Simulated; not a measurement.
# CS2: one candidate of a structure search, part 2 of 2

The task: take a trial cell of CS2 to zero force and stress.

DFT PBE+D3(BJ), scalar-relativistic, plane waves, PAW. The steps go on from the part before.

## 5. Spin check on a coarse mesh

Contents of input.yaml:

```yaml
crystal:
  lattice:
    - [0.0, 2.7673951744, 2.7673951744]
    - [2.7673951744, 0.0, 2.7673951744]
    - [2.7673951744, 2.7673951744, 0.0]
  atoms:
    - { symbol: C, position: [0.25, 0.25, 0.25], spin: 1.0 }
    - { symbol: S, position: [0.0, 0.0, 0.0] }
    - { symbol: S, position: [0.75, 0.75, 0.75] }
basis:
  ecutwfc: 420
kpoints:
  mp_grid: { grid: [6, 6, 6] }
hamiltonian:
  xc: pbe
  dispersion: d3bj
scf:
  occupations: { method: gaussian, width: 0.1 }
  lower_state_search: "off"
output:
  forces: true
  stress: true
  eigenvalues: true
  populations: true
magnetization:
  spin_polarized: true
```

On the command line:

```
$ dft run input.yaml --threads 1 --pin off --max-ram 2560MiB --backend cpu --events-out ev --progress --plain --runs-dir out
```

The log of the run, cut to the lines that bear on the results:

```text
[...]
SCF converged after 19 iterations
Magnetization: -0.0000 μB (8.0000 up, 8.0000 down)
Absolute magnetization: 0.0000 μB (∫|ρ↑−ρ↓|, with the PAW one-centre terms)
Spin contamination: 0.0000 ħ² per cell (⟨S²⟩ above its minimum at these occupations)
Per-site moments (μB) at R_I (Å): [(-1.0692258035081202e-6, 0.9886117408781075), (1.0547170613359843e-7, 0.9886117408781074), (-7.50478143214032e-7, 0.9886117408781074)]
Free energy (F): -2048.865259 eV
[...]
E sigma→0 (E₀):  -2048.860472 eV
Entropy (-TS):   -0.009574 eV (-3.191 meV/atom)
Fermi energy:    8.606087 eV
[...]
--- Forces (eV/Å), atoms counted from 1 ---
  atom   1  C      0.00000000    -0.00000000    -0.00000000
  atom   2  S      0.00000000    -0.00000000     0.00000000
  atom   3  S     -0.00000000     0.00000000     0.00000000
[...]
--- Stress (GPa, compression-positive) ---
        0.309152       0.000000      -0.000000
       -0.000000       0.309152       0.000000
       -0.000000       0.000000       0.309152
  P = ⅓ Tr σ = 0.3092 GPa (3.092 kbar)
--- Band table (eV; the first three rows and the last of 32) ---
  k-point 0 ↑: bands = ["-9.2673", "-0.5069", "1.8159", "3.7972", "3.7972", "3.7972", "5.2221", "5.2221", "5.2221", "10.4923", "10.4923", "10.4923", "14.9070"]
[...]
--- Löwdin populations: 3 sites ---
  site symbol       q [e]    m [muB]
     0      C      4.4692    -0.0000
     1      S      5.4410     0.0000
     2      S      5.8496    -0.0000
  spilling = 0.015015 (of n_electrons = 16.000000)
```

Run time: 4.7 s. Hardware: 1 thread of Arm Neoverse V1, shared host; peak memory 0.28 GiB.

Per atom:

```tsv
atom	Löwdin electrons
C1	4.47
S2	5.44
S3	5.85
```

The Löwdin counts miss 0.24 of the 16 electrons, which the atomic orbitals do not span, so they are no charges.

The same cell is solved with trial moments on C. The largest site moment that stays is 0.00 μB and the cell's total 0.00 μB. The workflow keeps spin only above 0.25 μB on a site, so the next run goes without spin.

## 6. Final relaxation

The end of the coarse run is made exact in the group found at a tolerance of 0.06 Å and reduced to its primitive cell.

Contents of input.yaml:

```yaml
crystal:
  lattice:
    - [0.0, 2.7673951744, 2.7673951744]
    - [2.7673951744, 0.0, 2.7673951744]
    - [2.7673951744, 2.7673951744, 0.0]
  atoms:
    - { symbol: C, position: [0.25, 0.25, 0.25] }
    - { symbol: S, position: [0.0, 0.0, 0.0] }
    - { symbol: S, position: [0.75, 0.75, 0.75] }
basis:
  ecutwfc: 420
kpoints:
  mp_grid: { grid: [14, 14, 14] }
hamiltonian:
  xc: pbe
  dispersion: d3bj
scf:
  occupations: { method: gaussian, width: 0.1 }
output:
  forces: true
  stress: true
  eigenvalues: true
  write_density: true
  write_potential: true
  elf: true
  volumetric_format: npy
relax:
  adjacent_minimum: "off"
  f_tol: 0.01
  max_steps: 80
  cell: { stress_tol: 0.05 }
```

On the command line:

```
$ dft run input.yaml --threads 1 --pin off --max-ram 2560MiB --backend cpu --events-out ev --progress --plain --runs-dir out
```

The log of the run:

```text
Warning: RAYON_NUM_THREADS=1 ignored (pool sized by the plan → 1); use --threads N
[... 9 set-up lines as earlier in the session ...]
Crystal: 3 atoms, lattice volume = 42.388 Å³
Basis set: ecut = 420 eV, 869 PW (Γ), exchange–correlation on 54×54×54 points (8 copies of the dense FFT grid, shifted against one another)
Bands: 12, of which v1, the nominal top of the filled ones, is band 8 counted from 1 (7 counted from 0)
[... 1 set-up line as earlier in the session ...]
Space group: F-43m (ITA 216), of the structure as read, at distance tolerance 3.5e-5 Å
k-points: 104 of 2744 (time reversal used)
[... 8 set-up lines as earlier in the session ...]
SCF iter   1: F=—  HF=-2048.892949 eV  |F-HF|=—  |Δ(HF+E_count)|=         —  Δρ=5.59e-3  dr2=2.52e-2  ethr=1.77e-3  ⟨swp⟩=5.7  Hψ=8134  notcnv=0
preconditioner: auto → Kerker (q_TF=auto, 2.319 Å⁻¹)  [metal: Δε(μ)=0.021 eV  Ē_g=9.156 eV  σ=0.100 eV  W_gap=0.12  n_scr=14 (ndim 8)  ℏωp=22.8 eV  f_vac=0.003  D(μ)=1.19/eV (n_scr^D=8)]
SCF iter   2: F=—  HF=-2048.889559 eV  |F-HF|=—  |Δ(HF+E_count)|=   3.39e-3  Δρ=3.13e-3  dr2=7.93e-3  ethr=1.57e-4  ⟨swp⟩=1.0  Hψ=2080  notcnv=0
SCF iter   3: F=—  HF=-2048.888613 eV  |F-HF|=—  |Δ(HF+E_count)|=   9.46e-4  Δρ=4.41e-4  dr2=1.32e-4  ethr=4.95e-5  ⟨swp⟩=1.9  Hψ=1650  notcnv=0
SCF iter   4: F=—  HF=-2048.888627 eV  |F-HF|=—  |Δ(HF+E_count)|=   1.32e-5  Δρ=1.12e-4  dr2=7.79e-6  ethr=8.23e-7  ⟨swp⟩=2.7  Hψ=2005  notcnv=0
SCF iter   5: F=—  HF=-2048.888617 eV  |F-HF|=—  |Δ(HF+E_count)|=   9.24e-6  Δρ=3.08e-5  dr2=7.31e-7  ethr=4.87e-8  ⟨swp⟩=2.4  Hψ=1853  notcnv=0
SCF iter   6: F=-2048.888618 eV  HF=-2048.888618 eV  |F-HF|=5.85e-8  |Δ(HF+E_count)|=   8.58e-7  Δρ=9.01e-6  dr2=5.40e-8  ethr=6.25e-10  ⟨swp⟩=10.0  Hψ=9354  notcnv=0
SCF 1 converged in 6 iterations: F = -2048.888618 eV  dr2 = 5.40e-8
relax step   1: F+E_penalty+E_count = -2048.88861819 eV  Δ(F+E_penalty+E_count) = +0.000e0 eV  max|allowed force component| = 3.654e-16 eV/Å  Δτ_max = 0.0000 Å  P = +0.035 GPa  Ω = 42.388 Å³  (6 SCF iters, dr2 threshold 1.00e-7 eV, accepted)
[... 2 set-up lines as earlier in the session ...]
iter 1 solved again at ethr=6.23e-7 eV; its pass at ethr=3.10e-3 eV (dr2=9.97e-5 eV) is discarded
SCF iter   1: F=—  HF=-2048.888631 eV  |F-HF|=—  |Δ(HF+E_count)|=         —  Δρ=9.22e-6  dr2=5.44e-8  ethr=6.23e-7  ⟨swp⟩=3.0  Hψ=11483  notcnv=0
eigensolver tolerance schedule: the retry pair's looser diagonalisation over-reported the residual by 1832.26 of it (diagonalisation noise at 0.58 of the residual, at the tolerance the schedule requests for it); recorded, not acted on — ethr = c·dr2/N_el stays at c = 1.0e-1
preconditioner: auto → Kerker (q_TF=auto, 2.319 Å⁻¹)  [metal: Δε(μ)=0.028 eV  Ē_g=9.141 eV  σ=0.100 eV  W_gap=0.16  n_scr=14 (ndim 8)  ℏωp=22.8 eV  f_vac=0.000  D(μ)=1.19/eV (n_scr^D=8)]
SCF iter   2: F=—  HF=-2048.888618 eV  |F-HF|=—  |Δ(HF+E_count)|=   1.33e-5  Δρ=6.77e-6  dr2=3.26e-8  ethr=3.40e-10  ⟨swp⟩=2.6  Hψ=2187  notcnv=0
SCF iter   3: F=—  HF=-2048.888618 eV  |F-HF|=—  |Δ(HF+E_count)|=   4.20e-8  Δρ=2.02e-6  dr2=1.45e-9  ethr=2.04e-10  ⟨swp⟩=2.2  Hψ=2041  notcnv=0
SCF iter   4: F=—  HF=-2048.888618 eV  |F-HF|=—  |Δ(HF+E_count)|=   1.21e-9  Δρ=1.09e-6  dr2=3.41e-10  ethr=9.06e-12  ⟨swp⟩=2.5  Hψ=1989  notcnv=0
iter 5 did not close the SCF: its close was put off for the readings that it lacked (scf_convergence_deferred on its scf_iter line)
SCF iter   5: F=-2048.888618 eV  HF=-2048.888618 eV  |F-HF|=1.36e-12  |Δ(HF+E_count)|=  9.00e-11  Δρ=1.52e-7  dr2=4.95e-12  ethr=2.13e-12  ⟨swp⟩=2.7  Hψ=2107  notcnv=0
SCF iter   6: F=-2048.888618 eV  HF=-2048.888618 eV  |F-HF|=4.55e-13  |Δ(HF+E_count)|=    0.00e0  Δρ=5.94e-8  dr2=6.13e-13  ethr=1.00e-12  ⟨swp⟩=4.0  Hψ=5217  notcnv=0
SCF 2 converged in 6 iterations: F = -2048.888618 eV  dr2 = 6.13e-13
relax step   2: F+E_penalty+E_count = -2048.88861821 eV  Δ(F+E_penalty+E_count) = -1.382e-8 eV  max|allowed force component| = 3.840e-16 eV/Å  Δτ_max = 0.0000 Å  P = +0.035 GPa  Ω = 42.388 Å³  stress off target by 3.48e-2 GPa  SCF on the basis re-selected at this cell (its energy is not comparable with the rows above)  (6 SCF iters)
basis re-selected at this cell: Δ(F+E_penalty+E_count) = -1.382e-8 eV, ΔP = -0.000 GPa vs the last step (what re-selecting the basis moved, of the pressure what is left beyond the Pulay correction that the steps carried, after the strain that the cell walked since its last selection, with what the two solves' SCF thresholds leave and, on support functions, any second-order correction that the steps lacked; it is no measure of the basis error at this ecutwfc). This SCF's stress stands 3.48e-2 GPa from its target on what of the cell is left free (relax.cell.stress_tol is 5.00e-2 GPa) and its largest allowed force component is 3.84e-16 eV/Å (relax.f_tol is 1.00e-2 eV/Å): within both
SCF converged after 6 iterations
Free energy (F): -2048.888618 eV
Harris-Foulkes:  -2048.888618 eV  (|F-HF|=4.55e-13)
Internal energy: -2048.882669 eV  (E = F + TS)
E sigma→0 (E₀):  -2048.885643 eV
Entropy (-TS):   -0.005950 eV (-1.983 meV/atom)
Fermi energy:    8.663200 eV
--- Per-component energies (eV) ---
  E_band       = 23.789680
  E_kinetic    = 286.756640
  E_local      = -230.318182  (includes V_loc(G=0)·N_el)
  E_nonlocal   = 88.206123
  E_hartree    = 61.225843
  E_xc         = -238.318733
  E_vxc        = -229.336125  (∫ρ·V_xc dr)
  E_paw        = -1297.456209  (= ΣΔE_a)
  E_vpaw       = -13.970470  (= ΣTr[D̂ρ^β])
  E_aug_tail   = 0.000003  (compensation charges beyond the density's cutoff)
  E_ewald      = -718.067871
  E_disp       = -0.910284  (pairwise vdW)
  E_smearing   = -0.005950  (= −TS)
  E_closure    = 0.000000  (closes the sum)
  Σ components = -2048.888618   (vs F -2048.888618, Δ=0.00e0)
--- Forces (eV/Å), atoms counted from 1 ---
  atom   1  C      0.00000000    -0.00000000     0.00000000
  atom   2  S      0.00000000    -0.00000000     0.00000000
  atom   3  S     -0.00000000     0.00000000     0.00000000
  max |Σ_I F_I| component: 6.94e-17 eV/Å
--- Stress (GPa, compression-positive) ---
        0.034802      -0.000000      -0.000000
       -0.000000       0.034802       0.000000
       -0.000000       0.000000       0.034802
  P = ⅓ Tr σ = 0.0348 GPa (0.348 kbar)
--- Band table (eV; the first three rows and the last of 104) ---
  k-point 0: bands = ["-9.2716", "-0.5086", "1.8109", "3.7922", "3.7922", "3.7922", "5.2193", "5.2193", "5.2193", "10.4916", "10.4916", "10.4916"]
  k-point 1: bands = ["-9.2159", "-0.7003", "1.5695", "3.6685", "3.6685", "3.7373", "5.3604", "5.3604", "5.7929", "10.4223", "10.4223", "10.4524"]
  k-point 2: bands = ["-9.0505", "-1.2378", "1.0331", "3.4075", "3.4075", "3.9357", "5.6545", "5.6545", "6.8891", "10.3001", "10.3001", "10.3874"]
  k-point 103: bands = ["-6.1273", "-5.4151", "-2.2291", "0.6719", "3.7813", "5.4814", "6.7387", "9.6126", "9.9025", "10.5587", "11.3089", "11.5806"]
--- Relaxed structure (1 steps of the walk, 1 accepted, 1 SCFs on fresh bases) ---
  F+E_penalty+E_count = -2048.88861821 eV   max|allowed force component| = 3.840e-16 eV/Å   (the final SCF, on the basis selected at the relaxed cell)
  cell:  # Å, volume = 42.3881 Å³
    - [0.0, 2.7673951744, 2.7673951744]
    - [2.7673951744, 0.0, 2.7673951744]
    - [2.7673951744, 2.7673951744, 0.0]
  atoms:
    - { symbol: C, position: [0.24999999999999997, 0.24999999999999997, 0.24999999999999997] }
    - { symbol: S, position: [0.0, 0.0, 0.0] }
    - { symbol: S, position: [0.7499999999999999, 0.7499999999999999, 0.7499999999999999] }
```

It took 14 s on 1 thread of Arm Neoverse V1, shared host; peak memory 0.36 GiB.

Step by step:

| step | E - E(step 1) (eV/cell) | largest force component (eV/Å) | pressure (GPa) | volume (Å³) |
| --- | --- | --- | --- | --- |
| 1 | 0.0000 | 0.0000 | 0.03 | 42.39 |
| 2 | 0.0000 | 0.0000 | 0.03 | 42.39 |

Step 1 is the start. Step 2 repeats the geometry before it on a plane-wave basis chosen anew for that cell, so its energy need not be comparable with the rows above.

Lengths and angles in the start's conventional setting:

|  | before | after | change |
| --- | --- | --- | --- |
| a (Å) | 5.535 | 5.535 | 0.0 % |
| b (Å) | 5.535 | 5.535 | 0.0 % |
| c (Å) | 5.535 | 5.535 | 0.0 % |
| volume (Å³/atom) | 14.13 | 14.13 | 0.0 % |
| shortest distance (Å) | 2.397 | 2.397 | 0.0 % |
| space group (0.01 Å) | F-43m | F-43m | same |

Forces and stress were held to the start's 24 operations: a distortion of lower symmetry was not tested.

The maps below are laid out on this run's own conventional cell (a, b, c = 5.535, 5.535, 5.535 Å).

Density in a lattice plane of the grid's cell (edges 5.53 and 5.53 Å, at 0.250 of the third edge), which holds C and S.

Values in e/Å³, 12 rows by 12 columns:
```
0.14 0.17 0.29 0.40 0.29 0.17 0.14 0.24 0.47 0.62 0.47 0.24
0.18 0.29 0.87 1.30 0.87 0.29 0.18 0.47 1.03 0.99 1.03 0.47
0.20 0.40 1.30 1.37 1.30 0.40 0.20 0.62 0.99 0.02 0.99 0.62
0.18 0.29 0.87 1.30 0.87 0.29 0.18 0.47 1.03 0.99 1.03 0.47
0.14 0.17 0.29 0.40 0.29 0.17 0.14 0.24 0.47 0.62 0.47 0.24
0.13 0.14 0.18 0.20 0.18 0.14 0.13 0.14 0.18 0.20 0.18 0.14
0.14 0.24 0.47 0.62 0.47 0.24 0.14 0.17 0.29 0.40 0.29 0.17
0.18 0.47 1.03 0.99 1.03 0.47 0.18 0.29 0.87 1.30 0.87 0.29
0.20 0.62 0.99 0.02 0.99 0.62 0.20 0.40 1.30 1.37 1.30 0.40
0.18 0.47 1.03 0.99 1.03 0.47 0.18 0.29 0.87 1.30 0.87 0.29
0.14 0.24 0.47 0.62 0.47 0.24 0.14 0.17 0.29 0.40 0.29 0.17
0.13 0.14 0.18 0.20 0.18 0.14 0.13 0.14 0.18 0.20 0.18 0.14
```
Columns run along the first of these edges and rows up along the second, over one cell in 12 and 12 even steps from the bottom left corner. Atoms in the plane (fractional): C at (0.25, 0.75), C at (0.75, 0.25), S at (0.25, 0.25), S at (0.75, 0.75).

ELF in the same plane.

Values, 12 rows by 12 columns:
```
0.14 0.20 0.45 0.58 0.45 0.20 0.14 0.32 0.65 0.75 0.65 0.32
0.16 0.45 0.81 0.70 0.81 0.45 0.16 0.65 0.79 0.55 0.79 0.65
0.18 0.58 0.70 0.08 0.70 0.58 0.18 0.75 0.55 0.01 0.55 0.75
0.16 0.45 0.81 0.70 0.81 0.45 0.16 0.65 0.79 0.55 0.79 0.65
0.14 0.20 0.45 0.58 0.45 0.20 0.14 0.32 0.65 0.75 0.65 0.32
0.14 0.14 0.16 0.18 0.16 0.14 0.14 0.14 0.16 0.18 0.16 0.14
0.14 0.32 0.65 0.75 0.65 0.32 0.14 0.20 0.45 0.58 0.45 0.20
0.16 0.65 0.79 0.55 0.79 0.65 0.16 0.45 0.81 0.70 0.81 0.45
0.18 0.75 0.55 0.01 0.55 0.75 0.18 0.58 0.70 0.08 0.70 0.58
0.16 0.65 0.79 0.55 0.79 0.65 0.16 0.45 0.81 0.70 0.81 0.45
0.14 0.32 0.65 0.75 0.65 0.32 0.14 0.20 0.45 0.58 0.45 0.20
0.14 0.14 0.16 0.18 0.16 0.14 0.14 0.14 0.16 0.18 0.16 0.14
```
Columns run along the first of these edges and rows up along the second, over one cell in 12 and 12 even steps from the bottom left corner. Atoms in the plane (fractional): C at (0.25, 0.75), C at (0.75, 0.25), S at (0.25, 0.25), S at (0.75, 0.75).

Both are smooth fields of the valence electrons: close to the nuclei they are not physical.

Maxima of ELF outside the ion cores: 0.85 in the shell around C, 0.7 Å from C; 0.85 in the shell around S, 0.7 Å from S.

## 7. Results

The summary covers parts 1 to 2. Changes of volume or cell count from the first structure of part 1.

```
                              quantity                                                                      value
symmetry at the end (tolerance 0.05 Å)                                                space group F-43m (No. 216)
                     conventional cell  a = 5.535 Å, b = 5.535 Å, c = 5.535 Å, α = 90.00°, β = 90.00°, γ = 90.00°
                                volume                                                              14.13 Å³/atom
              energy over the elements                                                              +2.24 eV/atom
                       gap on the mesh                                                               none (metal)
```

In words: The space group F-43m (No. 216) is kept, and the volume per atom shrinks by 36.6 % from the first guess. With a positive formation energy it can't be a ground state. No finished test with a distortion of lower symmetry is shown, so the end may be a saddle point. The log warns that the dispersion term switches its coefficients with the atoms' coordination near these geometries, so kinks or extra dips may come from it and not from the bonding. Some metallic runs here have no spin polarisation while others do, so their energies compare only roughly. Other magnetic orders were not searched.
